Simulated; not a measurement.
From input file to script: AlH₇SSi₂, SMILES [SiH3][AlH][S][SiH3] in the program.

```yaml
crystal:
  periodic: [false, false, false]
  atoms:
    - { symbol: Si, position_ang: [-1.725, 1.2575, 0.6209] }
    - { symbol: Al, position_ang: [-0.5259, -0.6568, 1.0187] }
    - { symbol: S, position_ang: [1.7066, -0.5374, 1.1004] }
    - { symbol: Si, position_ang: [1.9948, -0.7595, -1.0162] }
    - { symbol: H, position_ang: [-2.5308, 1.1355, -0.6576] }
    - { symbol: H, position_ang: [-2.7023, 1.551, 1.7238] }
    - { symbol: H, position_ang: [-0.8295, 2.4471, 0.4872] }
    - { symbol: H, position_ang: [-1.2207, -2.0457, 1.1583] }
    - { symbol: H, position_ang: [1.2215, 0.3457, -1.6501] }
    - { symbol: H, position_ang: [3.3449, -0.7366, -1.3618] }
    - { symbol: H, position_ang: [1.3318, -2.0578, -1.4031] }
basis:
  gaussian:
    orbitals: "6-31G*"
hamiltonian:
  xc: b3lyp
```

`run_energy.py`
```python
# -*- coding: utf-8 -*-
"""Single point of AlH7SSi2."""

import sys
import warnings

import dft as az

GEOMETRY = """
Si   -1.72500    1.25750    0.62090
Al   -0.52590   -0.65680    1.01870
S     1.70660   -0.53740    1.10040
Si    1.99480   -0.75950   -1.01620
H    -2.53080    1.13550   -0.65760
H    -2.70230    1.55100    1.72380
H    -0.82950    2.44710    0.48720
H    -1.22070   -2.04570    1.15830
H     1.22150    0.34570   -1.65010
H     3.34490   -0.73660   -1.36180
H     1.33180   -2.05780   -1.40310
"""


def main():
    warnings.simplefilter("ignore", az.DeckWarning)

    molecule = az.Crystal.molecule()
    for line in GEOMETRY.strip().splitlines():
        symbol, *xyz = line.split()
        molecule = molecule.atom(symbol, [float(v) for v in xyz])

    base = (
        molecule.calculation()
        .basis(gaussian="6-31G*")
        .functional("b3lyp")
    )
    try:
        data = base.run().report
    except az.DftError as error:
        sys.exit(f"{type(error).__name__}: {error}")

    print(f"E = {data['free_energy_ev']:.6f} eV = {data['free_energy_ev'] / 27.211386246:.7f} Ha")
    print("converged:", data["converged"], " doubts:", data["published_state_doubts"] or "none")

    state = data["mean_field"]["state"]
    print(f"mean field: {state['energy']['hartree']:.7f} Ha, <S^2> = {abs(state['spin_squared']):.4f}, stability: {state.get('stability', {}).get('kind')}")


if __name__ == "__main__":
    main()
```

`python run_energy.py` gives:
```text
E = -33302.782307 eV = -1223.8546763 Ha
converged: True  doubts: none
mean field: -1223.8546763 Ha, <S^2> = 0.0000, stability: minimum
```

Caveats:
- Total energies depend on the basis set; only differences at equal settings carry meaning.
- The geometry is a force-field or estimated start, not a minimum of this method, and the basis set is short of its limit.
- b3lyp holds the VWN-RPA fit, as in Gaussian; the form of ORCA and Turbomole is b3lyp5.
- Run time: 5 s on 1 thread of Arm Neoverse V1 (shared host), peak memory 0.24 GiB.

(A comment or docstring line of the script was reworded after the run, the code is as it ran; lines on the test bed's own set-up are left out of the output.)
